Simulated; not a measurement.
# YOs: a trial structure relaxed, part 3 of 3

Where does this trial cell of YOs go when cell and atoms are let free?

DFT PBE, scalar-relativistic, plane waves, PAW. The steps go on from the part before.

## 7. Results

This closing draws on all 3 parts. Changes of volume or cell count from the first structure of part 1.

```
                              quantity                                                                        value
symmetry at the end (tolerance 0.05 Å)                                                   space group R-3m (No. 166)
                     conventional cell  a = 3.275 Å, b = 3.275 Å, c = 13.074 Å, α = 90.00°, β = 90.00°, γ = 120.00°
                                volume                                                                20.24 Å³/atom
              energy over the elements                                                                +0.37 eV/atom
                       gap on the mesh                                                                 none (metal)
```

**Reading.** The space group R-3m (No. 166) is kept, and the volume per atom shrinks by 14.9 % from the first guess. With a positive formation energy it can't be a ground state. No finished test with a distortion of lower symmetry is shown, so the end may be a saddle point. Spin-orbit coupling is left out for Os. Other magnetic orders were not searched.

Run times: 5 of the runs behind this (inputs of 2 atoms) took 3.7 s to 4.2 min of wall time each (median 23 s), on one thread of Intel Xeon at 2.5 GHz (Skylake/Cascade Lake). Of these: PBE single point (2 runs), 3.7 to 11 s each; PBE cell relaxation (2 runs), 23 s to 4.2 min each. The times give a sense of scale, and aren't a controlled comparison. The hosts were shared, and the program was a development build.
